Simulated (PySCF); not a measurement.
# USVWN5/def2-TZVPD (core potential) run of InHSBr (SMILES [SH][In][Br])

What is the vertical ionisation energy of InHSBr at USVWN5/def2-TZVPD (core potential)? The job is set up through a Python script.

Program for the calculation: PySCF 2.14.0.

## 1. Starting point

InHSBr: 4 atoms, total charge 0, spin state doublet. SMILES: `[SH][In][Br]`. The coordinates come from a PBE0-D4/def2-TZVP relaxation.

Bond lengths: S1–In2 2.430 Å, In2–Br3 2.505 Å, S1–H4 1.344 Å. Angles: S1–In2–Br3 116.5°, In2–S1–H4 92.9°.

## 2. The energy at USVWN5/def2-TZVPD (core potential)

Contents of input.py:

```python
from pyscf import gto, dft

molecule = gto.M(
    atom=[
    ('S', (-1.137400, -0.834500, 0.480600)),
    ('In', (0.480200, 0.729600, -0.437100)),
    ('Br', (2.897200, 0.144600, -0.132800)),
    ('H', (-2.184500, -0.100000, 0.068900)),
],
    verbose=3,
    spin=1,
    basis='def2-tzvpd',
    max_memory=1860,
    ecp={'In': 'def2-svp'},
)

calc0 = dft.UKS(molecule)
calc0.xc = 'svwn'
calc0.conv_tol = 1e-10
calc0.grids.level = 4
calc0.kernel()
if not calc0.converged:
    calc0 = calc0.newton().run(calc0.mo_coeff, calc0.mo_occ)

e_final = calc0.e_tot
print(f'total energy: {e_final:.8f} hartree')
```

Command:

```sh
$ OMP_NUM_THREADS=1 python input.py
```

What it wrote:

```text
converged SCF energy = -3157.95035845846  <S^2> = 0.75131064  2S+1 = 2.0013102
total energy: -3157.95035846 hartree
```

Wall time 42 s (1 thread of Arm Neoverse V1, shared host); peak memory 1.1 GiB.

## 3. The singlet cation

Contents of start.xyz:

```xyz
4

S     -1.137400    -0.834500     0.480600
In     0.480200     0.729600    -0.437100
Br     2.897200     0.144600    -0.132800
H     -2.184500    -0.100000     0.068900
```

Contents of run.py:

```python
from pyscf import gto, dft

molecule = gto.Mole()
molecule.atom = 'start.xyz'
molecule.max_memory = 1860
molecule.spin = 0
molecule.charge = 1
molecule.ecp = {'In': 'def2-svp'}
molecule.basis = 'def2-tzvpd'
molecule.verbose = 4
molecule.build()

mf = dft.RKS(molecule)
mf.xc = 'svwn'
mf.grids.level = 4
mf.conv_tol = 1e-10
mf.kernel()
if not mf.converged:
    mf = mf.newton().run(mf.mo_coeff, mf.mo_occ)

e_tot = mf.e_tot
print('E(%s) = %.9f' % ('SVWN5', e_tot))
```

Command:

```sh
$ OMP_NUM_THREADS=1 python run.py
```

What it wrote:

```text
PySCF version 2.14.0

[INPUT] num. atoms = 4
[INPUT] num. electrons = 72
[INPUT] charge = 1
[INPUT] spin (= nelec alpha-beta = 2S) = 0
[INPUT] symmetry False subgroup None
[INPUT] Mole.unit = angstrom
[INPUT] Symbol           X                Y                Z      unit          X                Y                Z       unit  Magmom
[INPUT]  1 S     -1.137400000000  -0.834500000000   0.480600000000 AA   -2.149374494080  -1.576976450950   0.908202375466 Bohr   0.0
[INPUT]  2 In     0.480200000000   0.729600000000  -0.437100000000 AA    0.907446485016   1.378744180483  -0.825999289047 Bohr   0.0
[INPUT]  3 Br     2.897200000000   0.144600000000  -0.132800000000 AA    5.474914528090   0.273254397612  -0.250955629342 Bohr   0.0
[INPUT]  4 H     -2.184500000000  -0.100000000000   0.068900000000 AA   -4.128106719112  -0.188972612457   0.130202129983 Bohr   0.0

[... 74 lines left out ...]
converged SCF energy = -3157.63860194192
E(SVWN5) = -3157.638601942
```

Run time: 24 s. Hardware: 1 thread of Arm Neoverse V1, shared host; peak memory 1.1 GiB.

## 4. Outcome

Level: USVWN5/def2-TZVPD (core potential).

| quantity | value |
| --- | --- |
| doublet InHSBr: total energy | -3157.95036 Eh |
| doublet InHSBr: dipole moment | 2.77 D |
| doublet InHSBr: HOMO energy (highest over α and β) | -5.75 eV |
| doublet InHSBr: LUMO energy (lowest over α and β) | -5.18 eV |
| doublet InHSBr: ⟨S²⟩ | 0.751 |
| singlet cation: total energy | -3157.63860 Eh |
| singlet cation: HOMO energy | -12.13 eV |
| singlet cation: LUMO energy | -11.25 eV |
| singlet cation: HOMO–LUMO gap | 0.88 eV |
| vertical ionisation energy (to the singlet cation) | 8.483 eV |

**Reading.** Removing an electron at fixed nuclei costs 8.48 eV (819 kJ/mol). Only the singlet of the ionised species was computed; a triplet could lie lower. Mulliken charges (doublet InHSBr) run from -0.41 on S1 to +0.59 on In2; in a basis this large or diffuse they mean little.
